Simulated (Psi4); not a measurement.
# CuCl (cuprous chloride) at B3LYP/heavy-aug-cc-pVDZ (density fitting)

Aim: the adiabatic singlet–triplet gap of CuCl (cuprous chloride) at B3LYP/heavy-aug-cc-pVDZ (density fitting), from 2 runs. 

Program for the calculation: Psi4 1.11.

### 1 Starting point

CuCl has 2 atoms, charge 0, and is taken as a singlet. SMILES: `[Cl][Cu]`. The shape is that of a PBE0-D4/def2-TZVP optimisation. The run starts from this shape.

Bond lengths: Cl1–Cu2 2.076 Å.

### 2 A geometry optimisation at B3LYP/heavy-aug-cc-pVDZ (density fitting)

Contents of job.py:

```python
import psi4

psi4.set_memory('1600 MB')
psi4.set_num_threads(1)
psi4.set_output_file('run.log', False)

geom = psi4.geometry("""
0 1
Cl     0.898300    -0.345200     0.446400
Cu    -0.868800     0.285000    -0.442400
units angstrom
symmetry c1
""")

psi4.set_options({
    'scf_type': 'df',
    'geom_maxiter': 50,
})

e_tot, wfn = psi4.optimize('b3lyp/heavy-aug-cc-pVDZ', molecule=geom, return_wfn=True)
print(f'total energy {e_tot:.8f} hartree = {e_tot * 27.211386:.5f} eV')
print(geom.to_string(dtype='xyz', units='Angstrom'))
```

Command:

```sh
$ python job.py
```

run.log:

```text
-----------------------------------------

    			 OPTKING 3.0: for geometry optimizations

    			        with contributions from

    			-----------------------------------------

		 -- Optimization Parameters --
	GEOM_MAXITER                   =              50
	ALG_GEOM_MAXITER               =              50
	PRINT                          =               1
	OPT_TYPE                       =             MIN
	STEP_TYPE                      =             RFO
	PROGRAM                        =            PSI4
	STEEPEST_DESCENT_TYPE          =         OVERLAP
	CONJUGATE_GRADIENT_TYPE        =        FLETCHER
	OPT_COORDINATES                =        INTERNAL
	RFO_FOLLOW_ROOT                =           False
	RFO_ROOT                       =               0
	ACCEPT_SYMMETRY_BREAKING       =           False
	DYNAMIC_LVL                    =               0
	DYNAMIC_LVL_MAX                =               0
	IRC_STEP_SIZE                  =             0.2
	IRC_DIRECTION                  =         FORWARD
	IRC_POINTS                     =              20
	IRC_MODE                       =          NORMAL
	IRC_CONVERGENCE                =            -0.7
	INTRAFRAG_STEP_LIMIT           =             0.5
	INTRAFRAG_STEP_LIMIT_MIN       =           0.001
	INTRAFRAG_STEP_LIMIT_MAX       =             1.0
	INTERFRAG_STEP_LIMIT           =             0.5
	INTERFRAG_STEP_LIMIT_MIN       =           0.001
	INTERFRAG_STEP_LIMIT_MAX       =             1.0
	ENSURE_BT_CONVERGENCE          =           False
	SIMPLE_STEP_SCALING            =           False
	CONSECUTIVE_BACKSTEPS          =               0
	RFO_NORMALIZATION_MAX          =             100
	RSRFO_ALPHA_MAX                =     100000000.0
	PRINT_TRAJECTORY_XYZ_FILE      =           False
	WRITE_TRAJECTORY               =           False
	FROZEN_DISTANCE                =
	FROZEN_BEND                    =
gradient() will perform analytic gradient computation.

   => Loading Basis Set <=

    Name: HEAVY-AUG-CC-PVDZ
    Role: ORBITAL
    Keyword: BASIS

         ---------------------------------------------------------
                                   SCF
                              RKS Reference
                        1 Threads,   1525 MiB Core
         ---------------------------------------------------------

  ==> Geometry <==

    Molecular point group: c1
    Full point group: C_inf_v

    Geometry (in Angstrom), charge = 0, multiplicity = 1:

       Center              X                  Y                   Z               Mass
    ------------   -----------------  -----------------  -----------------  -----------------
         CL          -0.000000000000     0.000000000000     1.334460353147    34.968852682000
         CU           0.000000000000    -0.000000000000    -0.741535766791    62.929597720000

  Running in c1 symmetry.

  Rotational constants: A = ************  B =      0.17401  C =      0.17401 [cm^-1]
  Rotational constants: A = ************  B =   5216.79298  C =   5216.79298 [MHz]
  Nuclear repulsion =  125.667077291083629

  Charge       = 0
  Multiplicity = 1
  Electrons    = 46
  Nalpha       = 23
  Nbeta        = 23

  ==> Algorithm <==

  SCF Algorithm Type is DF.
  DIIS enabled.
  MOM disabled.
  Fractional occupation disabled.
  Guess Type is SAD.
  Energy threshold   = 1.00e-08
  Density threshold  = 1.00e-08
  Integral threshold = 1.00e-12

  ==> Primary Basis <==

  Basis Set: HEAVY-AUG-CC-PVDZ
    Blend: HEAVY-AUG-CC-PVDZ
    Number of shells: 30
    Number of basis functions: 86
    Number of Cartesian functions: 98
    Spherical Harmonics?: true
    Max angular momentum: 3

  ==> DFT Potential <==

   => LibXC <=

    Version 7.1.2

   => Composite Functional: B3LYP <=

    B3LYP Hyb-GGA Exchange-Correlation Functional

    Deriv               =              1
    GGA                 =           TRUE
    Meta                =          FALSE

    Exchange Hybrid     =           TRUE
    MP2 Hybrid          =          FALSE

   => Exchange Functionals <=

    0.0800   Slater exchange
    0.7200         Becke 88

   => Exact (HF) Exchange <=

    0.2000               HF

   => Correlation Functionals <=

    0.1900   Vosko, Wilk & Nusair (VWN5_RPA)
    0.8100   Lee, Yang & Parr

   => LibXC Density Thresholds  <==

    XC_HYB_GGA_XC_B3LYP:  1.00E-15

   => Molecular Quadrature <=

    Radial Scheme          =       TREUTLER
    Pruning Scheme         =           NONE
    Nuclear Scheme         =       TREUTLER

    Blocking Scheme        =         OCTREE
    BS radius alpha        =              1
    Pruning alpha          =              1
    Radial Points          =             75
    Spherical Points       =            302
    Total Points           =          44703
    Total Blocks           =            441
    Max Points             =            256
    Max Functions          =             86
    Weights Tolerance      =       1.00E-15

 [-0.00000000  0.00000000  0.00677811]]
	   0.271627

	         Geometry (au)                                       Gradient (au)
  -0.0000000000   0.0000000000   2.5217645927		   0.0000000000  -0.0000000000  -0.0068251172
   0.0000000000  -0.0000000000  -1.4012995115		  -0.0000000000   0.0000000000   0.0067781115

[... 16 lines left out ...]
	                                 ==> Convergence Check <==
[... 6 lines left out ...]
	   Step    Total Energy     Delta E     Max Force     RMS Force      Max Disp      RMS Disp   ~
[... 16 lines left out ...]
	Current energy:     -2100.8699908098
[... 22 lines left out ...]
	Measures of convergence in internal coordinates in au.
[... 6 lines left out ...]
	  Convergence Criteria     1.00e-06 *    3.00e-04 *             o    1.20e-03 *             o
[... 35 lines left out ...]
	                                 ==> Convergence Check <==
[... 6 lines left out ...]
	   Step    Total Energy     Delta E     Max Force     RMS Force      Max Disp      RMS Disp
[... 16 lines left out ...]
	Current energy:     -2100.8700288365
[... 22 lines left out ...]
	Measures of convergence in internal coordinates in au.
[... 6 lines left out ...]
	  Convergence Criteria     1.00e-06 *    3.00e-04 *             o    1.20e-03 *             o
[... 20 lines left out ...]
	Measures of convergence in internal coordinates in au. (Any backward steps not shown.)
[... 19 lines left out ...]
    Final Occupation by Irrep:
[... 9 lines left out ...]
    Nuclear Repulsion Energy =            124.8705471200439803
[... 1 line left out ...]
    Two-Electron Energy =                1023.6641744612537650
[... 1 line left out ...]
    Empirical Dispersion Energy =           0.0000000000000000
[... 1 line left out ...]
    Total Energy =                      -2100.8699908098383276
[... 15 lines left out ...]
 Dipole Y            :          0.0000000            0.0000000            0.0000000
[... 106 lines left out ...]
    Weights Tolerance      =       1.00E-15
[... 35 lines left out ...]
	Measures of convergence in internal coordinates in au.
[... 6 lines left out ...]
	  Convergence Criteria     1.00e-06 *    3.00e-04 *             o    1.20e-03 *             o
[... 191 lines left out ...]
                           Total Energy        Delta E     RMS |[F,P]|
[... 2 lines left out ...]
   @DF-RKS iter   1: -2100.87002345063638   -1.50269e-03   3.56780e-05 DIIS
[... 1 line left out ...]
   @DF-RKS iter   3: -2100.87002783411253   -8.76052e-06   2.29750e-05 DIIS
[... 1 line left out ...]
   @DF-RKS iter   5: -2100.87002871213053   -3.29833e-08   1.51230e-06 DIIS
[... 1 line left out ...]
   @DF-RKS iter   7: -2100.87002872097628   -7.25777e-10   1.23885e-07 DIIS
[... 1 line left out ...]
  Energy and wave function converged.
[... 31 lines left out ...]
  @DF-RKS Final Energy: -2100.87002872102448
[... 4 lines left out ...]
    One-Electron Energy =               -3171.0772311367900329
[... 1 line left out ...]
    DFT Exchange-Correlation Energy =     -76.9260834599084120
[... 1 line left out ...]
    VV10 Nonlocal Energy =                  0.0000000000000000
[... 15 lines left out ...]
 Dipole X            :         -0.0000000           -0.0000000           -0.0000000
[... 1 line left out ...]
 Dipole Z            :         -4.2219129            2.2593789           -1.9625340
[... 139 lines left out ...]
	                                 ==> Convergence Check <==
[... 6 lines left out ...]
	   Step    Total Energy     Delta E     Max Force     RMS Force      Max Disp      RMS Disp
[... 130 lines left out ...]
    Weights Tolerance      =       1.00E-15
[... 64 lines left out ...]
   @DF-RKS iter   0: -2100.86993588837049   -2.10087e+03   1.98933e-05
[... 1 line left out ...]
   @DF-RKS iter   2: -2100.87002880221235    1.59521e-08   4.03097e-06 DIIS
[... 1 line left out ...]
   @DF-RKS iter   4: -2100.87002883632931   -2.95131e-09   1.94150e-07 DIIS
[... 1 line left out ...]
   @DF-RKS iter   6: -2100.87002883646937   -2.63753e-11   2.72415e-08 DIIS
[... 1 line left out ...]
  Energy and wave function converged.
[... 17 lines left out ...]
    Virtual:

      24A     -0.126827    25A     -0.014536    26A     -0.014536
      27A      0.009030    28A      0.011252    29A      0.038558
      30A      0.038558    31A      0.078067    32A      0.103538
[... 17 lines of this table left out ...]
      84A      5.856370    85A      5.856370    86A      6.073160

    Final Occupation by Irrep:
              A
    DOCC [    23 ]
    NA   [    23 ]
    NB   [    23 ]

  @DF-RKS Final Energy: -2100.87002883647438

   => Energetics <=

    Nuclear Repulsion Energy =            124.1200617137553621
    One-Electron Energy =               -3170.9951341351384144
    Two-Electron Energy =                1022.9310539018956661
    DFT Exchange-Correlation Energy =     -76.9260103169869467
    Empirical Dispersion Energy =           0.0000000000000000
    VV10 Nonlocal Energy =                  0.0000000000000000
    Total Energy =                      -2100.8700288364743756

Computation Completed

Properties will be evaluated at   0.000000,   0.000000,   0.000000 [a0]

Properties computed using the SCF density matrix

 Multipole Moments:

 ------------------------------------------------------------------------------------
     Multipole            Electronic (a.u.)      Nuclear  (a.u.)        Total (a.u.)
 ------------------------------------------------------------------------------------

 L = 1.  Multiply by 2.5417464519 to convert [e a0] to [Debye]
 Dipole X            :         -0.0000000           -0.0000000           -0.0000000
 Dipole Y            :         -0.0000000            0.0000000           -0.0000000
 Dipole Z            :         -4.2235525            2.2601355           -1.9634170
 Magnitude           :                                                    1.9634170

 ------------------------------------------------------------------------------------

	total time  =          4 seconds =       0.07 minutes

         ------------------------------------------------------------
                                   SCF GRAD
         ------------------------------------------------------------

  ==> Geometry <==

    Molecular point group: c1
    Full point group: C_inf_v

    Geometry (in Angstrom), charge = 0, multiplicity = 1:

       Center              X                  Y                   Z               Mass
    ------------   -----------------  -----------------  -----------------  -----------------
         CL          -0.000000000000     0.000000000000     1.351092885593    34.968852682000
         CU           0.000000000000    -0.000000000000    -0.750778167790    62.929597720000

  Nuclear repulsion =  124.120061713755362

  ==> Basis Set <==

  Basis Set: HEAVY-AUG-CC-PVDZ
    Blend: HEAVY-AUG-CC-PVDZ
    Number of shells: 30
    Number of basis functions: 86
    Number of Cartesian functions: 98
    Spherical Harmonics?: true
    Max angular momentum: 3

  ==> DFJKGrad: Density-Fitted SCF Gradients <==

    Gradient:                    1
    J tasked:                  Yes
    K tasked:                  Yes
    wK tasked:                  No
    Integrals threads:           1
    Memory [MiB]:             1144
    Schwarz Cutoff:          1E-12
    Fitting Condition:       1E-10

   => Auxiliary Basis Set <=

  Basis Set: (HEAVY-AUG-CC-PVDZ AUX)
    Blend: DEF2-UNIVERSAL-JKFIT + HEAVY-AUG-CC-PVDZ-JKFIT
    Number of shells: 98
    Number of basis functions: 392
    Number of Cartesian functions: 527
    Spherical Harmonics?: true
    Max angular momentum: 6

  ==> DFT Potential <==

   => LibXC <=

    Version 7.1.2

   => Composite Functional: B3LYP <=

    B3LYP Hyb-GGA Exchange-Correlation Functional

    Deriv               =              1
    GGA                 =           TRUE
    Meta                =          FALSE

    Exchange Hybrid     =           TRUE
    MP2 Hybrid          =          FALSE

   => Exchange Functionals <=

    0.0800   Slater exchange
    0.7200         Becke 88

   => Exact (HF) Exchange <=

    0.2000               HF

   => Correlation Functionals <=

    0.1900   Vosko, Wilk & Nusair (VWN5_RPA)
    0.8100   Lee, Yang & Parr

   => LibXC Density Thresholds  <==

    XC_HYB_GGA_XC_B3LYP:  1.00E-15

   => Molecular Quadrature <=

    Radial Scheme          =       TREUTLER
    Pruning Scheme         =           NONE
    Nuclear Scheme         =       TREUTLER

    Blocking Scheme        =         OCTREE
    BS radius alpha        =              1
    Pruning alpha          =              1
    Radial Points          =             75
    Spherical Points       =            302
    Total Points           =          44703
    Total Blocks           =            440
    Max Points             =            255
    Max Functions          =             86
    Weights Tolerance      =       1.00E-15

  -Total Gradient:
     Atom            X                  Y                   Z
    ------   -----------------  -----------------  -----------------
       1        0.000000000000    -0.000000000000    -0.000030184612
       2       -0.000000000000     0.000000000000    -0.000008307790

	total time  =          4 seconds =       0.07 minutes

    			-----------------------------------------

    			 OPTKING 3.0: for geometry optimizations

    			        with contributions from

    			-----------------------------------------

	                            ===> Fragment 1 <==

	 Z (Atomic Numbers)          Masses                          Geom
	      17.000000            34.968853         -0.00000000  0.00000000  2.55319552
	      29.000000            62.929598          0.00000000 -0.00000000 -1.41876512

	 - Coordinate -           - BOHR/RAD -       - ANG/DEG -
	 R(1,2)           =         3.971961           2.101871

	        --- Internal Coordinate Step in ANG or DEG, aJ/ANG or AJ/DEG ---
	-------------------------------------------------------------------------------
	           Coordinate      Previous         Force          Change          New
	           ----------      --------        ------          ------        ------
	               R(1,2)       2.10187        0.00009        0.00004       2.10191
	-------------------------------------------------------------------------------

	                                 ==> Convergence Check <==

	Measures of convergence in internal coordinates in au.

	Criteria marked as inactive (o), active & met (*), and active & unmet ( ).

	----------------------------------------------------------------------------------------------
	   Step    Total Energy     Delta E     Max Force     RMS Force      Max Disp      RMS Disp
	----------------------------------------------------------------------------------------------
	  Convergence Criteria     1.00e-06 *    3.00e-04 *             o    1.20e-03 *             o
	----------------------------------------------------------------------------------------------
	     4   -2100.87002884   -1.15e-07 *    1.09e-05 *    1.09e-05 o    7.88e-05 *    7.88e-05 o  ~
	----------------------------------------------------------------------------------------------

Next Geometry in Ang
	Fragment 1 (Ang)

	   Cl  -0.0000000000   0.0000000000   1.3511137252
	   Cu   0.0000000000  -0.0000000000  -0.7507990074

    Final optimized geometry and variables:
    Molecular point group: c1
    Full point group: C_inf_v

    Geometry (in Angstrom), charge = 0, multiplicity = 1:

    CL          -0.000000000000     0.000000000000     1.351092885593
    CU           0.000000000000    -0.000000000000    -0.750778167790
```

Standard output:

```text
Optimizer: Optimization complete!
total energy -2100.87002884 hartree = -57167.58529 eV
2
0 1 ClCu
Cl                    0.000000000000     0.000000000000     1.351092885593
Cu                    0.000000000000     0.000000000000    -0.750778167790
```

Run time: 37 s. Hardware: 1 thread of INTEL XEON PLATINUM 8581C at 2.30GHz (Emerald Rapids), shared host; peak memory 0.93 GiB.

The path in brief:

| step | energy from the first frame kept (eV) | largest force (eV/Å) |
| --- | --- | --- |
| 0 | 0.0000 | 0.3510 |
| 1 | -0.0034 | 0.1669 |
| 2 | -0.0044 | 0.0105 |
| 3 | -0.0044 | 0.0015 |

After the run. Bond lengths: Cl1–Cu2 2.102 Å.

(Continued in part 2 of 2.)
